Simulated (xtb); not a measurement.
# C2H6CuN (SMILES C[N](C)[Cu]) at GFN2-xTB

What is the energy change on altering one bond length of C2H6CuN at GFN2-xTB? 

The calculation is run with xtb 6.7.1.

13 further runs of the same task are left out: 13 set aside as unsound or not needed.

### 1 The molecule

C2H6CuN: 10 atoms, total charge 0, spin state singlet. SMILES: `C[N](C)[Cu]`. The coordinates come from a PBE0-D4/def2-TZVP relaxation.

Bond lengths: C1–N2 1.441 Å, N2–C3 1.441 Å, N2–Cu4 1.838 Å, C1–H5 1.093 Å, C1–H6 1.105 Å, C1–H7 1.104 Å, C3–H8 1.093 Å, C3–H9 1.105 Å, C3–H10 1.104 Å. Some angles: C1–N2–C3 110.5°, C1–N2–Cu4 116.0°, C3–N2–Cu4 116.0°, N2–C1–H5 111.1°, N2–C1–H6 114.8°, N2–C1–H7 109.3°, N2–C3–H8 111.1°, N2–C3–H9 114.8°, N2–C3–H10 109.3°, H5–C1–H6 107.9°.

### 2 Energy and forces at GFN2-xTB

Contents of mol.xyz:

```xyz
10
C2H6CuN
C     -0.20300000     1.01930000    -0.58700000
N     -0.35740000    -0.40030000    -0.39150000
C      0.57500000    -0.87660000     0.59900000
Cu    -2.08420000    -1.00880000    -0.23150000
H     -0.88840000     1.38680000    -1.35470000
H     -0.35140000     1.63070000     0.32120000
H      0.82270000     1.22950000    -0.93610000
H      0.48370000    -1.95680000     0.73690000
H      0.48140000    -0.39880000     1.59070000
H      1.60470000    -0.67630000     0.25600000
```

Run with:

```
xtb mol.xyz --uhf 0 --gfn 2 --grad --parallel 1 | tee mol.out
```

Output:

```text
* xtb version 6.7.1
[...]
          :  # basis functions                  28          :
[...]
          :  # electrons                        30          :
[...]
          :  Hamiltonian                  GFN2-xTB          :
[...]
          :  net charge                          0          :
          :  unpaired electrons                  0          :
[...]
   *** convergence criteria satisfied after 11 iterations ***
[...]
         ::                     SUMMARY                     ::
         :::::::::::::::::::::::::::::::::::::::::::::::::::::
         :: total energy             -14.090570721247 Eh    ::
         :: gradient norm              0.027434453613 Eh/a0 ::
         :: HOMO-LUMO gap              3.048350927089 eV    ::
         ::.................................................::
         :: SCC energy               -14.212052233031 Eh    ::
         :: -> isotropic ES            0.021449075681 Eh    ::
         :: -> anisotropic ES          0.009362595493 Eh    ::
         :: -> anisotropic XC          0.003417845215 Eh    ::
         :: -> dispersion             -0.005317184097 Eh    ::
         :: repulsion energy           0.121481511785 Eh    ::
         :: add. restraining           0.000000000000 Eh    ::
         :: total charge               0.000000000000 e     ::
         :::::::::::::::::::::::::::::::::::::::::::::::::::::
[...]
        15        2.0000           -0.2950258              -8.0281 (HOMO)
        16                         -0.1830010              -4.9797 (LUMO)
[...]
     #   Z          covCN         q      C6AA      α(0)
     1   6 C        3.722    -0.020    21.041     6.551
     2   7 N        2.624    -0.334    28.597     7.942
     3   6 C        3.722    -0.020    21.041     6.551
     4  29 Cu       0.849     0.307   146.400    27.684
     5   1 H        0.924     0.017     2.778     2.607
     6   1 H        0.922    -0.003     3.103     2.755
     7   1 H        0.923     0.019     2.750     2.593
     8   1 H        0.924     0.017     2.778     2.607
     9   1 H        0.922    -0.003     3.102     2.755
    10   1 H        0.923     0.019     2.750     2.593
[...]
     #   Z sym  total        # sym  WBO       # sym  WBO       # sym  WBO
 ---------------------------------------------------------------------------
     1   6 C    3.993 --     2 N    1.036     5 H    0.979     7 H    0.974
                             6 H    0.969
     2   7 N    3.084 --     1 C    1.036     3 C    1.036     4 Cu   0.935
     3   6 C    3.993 --     2 N    1.036     8 H    0.979    10 H    0.974
                             9 H    0.969
     4  29 Cu   1.009 --     2 N    0.935
     5   1 H    1.000 --     1 C    0.979
     6   1 H    1.000 --     1 C    0.969
     7   1 H    1.000 --     1 C    0.974
     8   1 H    1.000 --     3 C    0.979
     9   1 H    1.000 --     3 C    0.969
    10   1 H    1.000 --     3 C    0.974
 ---------------------------------------------------------------------------
[...]
molecular dipole:
                 x           y           z       tot (Debye)
 q only:       -0.924      -0.342       0.059
   full:       -1.633      -0.458       0.339       4.396
molecular quadrupole (traceless):
[...]
          | TOTAL ENERGY              -14.090570721247 Eh   |
          | GRADIENT NORM               0.027434453613 Eh/α |
          | HOMO-LUMO GAP               3.048350927089 eV   |
           -------------------------------------------------
[...]
```

Standard error:

```text
normal termination of xtb
```

It took 0.046 s on 1 thread of Intel Xeon Platinum 8259CL at 2.50GHz (Skylake/Cascade Lake), shared host.

### 3 The distorted shape

Contents of mol.xyz:

```xyz
10
start
C     -0.71582800     0.91420500    -0.41245800
N     -0.87022800    -0.50539500    -0.21695800
C      0.06217200    -0.98169500     0.77354200
Cu    -2.59702800    -1.11389500    -0.05695800
H     -1.40122800     1.28170500    -1.18015800
H     -0.86422800     1.52560500     0.49574200
H      0.82270000     1.22950000    -0.93610000
H     -0.02912800    -2.06189500     0.91144200
H     -0.03142800    -0.50389500     1.76524200
H      1.09187200    -0.78139500     0.43054200
```

Run with:

```
xtb mol.xyz --json --gfn 2 --grad | tee mol.out
```

Output (excerpt; [...] marks lines left out):

```text
* xtb version 6.7.1
[...]
          :  # basis functions                  28          :
[...]
          :  # electrons                        30          :
[...]
          :  Hamiltonian                  GFN2-xTB          :
[...]
          :  net charge                          0          :
          :  unpaired electrons                  0          :
[...]
   *** convergence criteria satisfied after 12 iterations ***
[...]
         ::                     SUMMARY                     ::
         :::::::::::::::::::::::::::::::::::::::::::::::::::::
         :: total energy             -14.033455894705 Eh    ::
         :: gradient norm              0.084923667247 Eh/a0 ::
         :: HOMO-LUMO gap              3.174734167794 eV    ::
         ::.................................................::
         :: SCC energy               -14.139662894644 Eh    ::
         :: -> isotropic ES            0.021423175787 Eh    ::
         :: -> anisotropic ES          0.011696821211 Eh    ::
         :: -> anisotropic XC          0.003969311440 Eh    ::
         :: -> dispersion             -0.006225323890 Eh    ::
         :: repulsion energy           0.106206999938 Eh    ::
         :: add. restraining           0.000000000000 Eh    ::
         :: total charge              -0.000000000000 e     ::
         :::::::::::::::::::::::::::::::::::::::::::::::::::::
[...]
        15        2.0000           -0.3131240              -8.5205 (HOMO)
        16                         -0.1964546              -5.3458 (LUMO)
[...]
molecular dipole:
                 x           y           z       tot (Debye)
 q only:       -1.441      -0.727       0.328
   full:       -2.126      -0.841       0.598       6.007
molecular quadrupole (traceless):
[...]
          | TOTAL ENERGY              -14.033455894705 Eh   |
          | GRADIENT NORM               0.084923667247 Eh/α |
          | HOMO-LUMO GAP               3.174734167794 eV   |
           -------------------------------------------------
[...]
```

Standard error:

```text
normal termination of xtb
```

It took 0.047 s on 1 thread of Intel Xeon Platinum 8259CL at 2.50GHz (Skylake/Cascade Lake), shared host.

### 4 Summary of results

Level: GFN2-xTB.

```
                                                         quantity          value
                                        first shape: total energy   -14.09057 Eh
                                       first shape: dipole moment         4.40 D
                                         first shape: HOMO energy       -8.03 eV
                                         first shape: LUMO energy       -4.98 eV
                                       first shape: HOMO–LUMO gap        3.05 eV
                                   first shape: dispersion energy  -13.96 kJ/mol
                            first shape: largest force on an atom     0.879 eV/Å
                      first shape: mean polarisability (D4 model)     64.6 bohr³
                                    distorted shape: total energy   -14.03346 Eh
                                   distorted shape: dipole moment         6.01 D
                                     distorted shape: HOMO energy       -8.52 eV
                                     distorted shape: LUMO energy       -5.35 eV
                                   distorted shape: HOMO–LUMO gap        3.17 eV
                               distorted shape: dispersion energy  -16.34 kJ/mol
                        distorted shape: largest force on an atom     3.404 eV/Å
                  distorted shape: mean polarisability (D4 model)     71.2 bohr³
energy change with the C1–H7 bond stretched from 1.104 to 1.656 Å       1.554 eV
```

In words: With the C1–H7 bond stretched from 1.104 to 1.656 Å the energy rises by 1.55 eV (36 kcal/mol). The first shape isn't relaxed at this level, so the change isn't measured from a minimum. The largest force (first shape) is 0.88 eV/Å: the shape isn't a stationary point for this species at this level. Mulliken charges (distorted shape) run from -0.30 on N2 to +0.34 on Cu4.
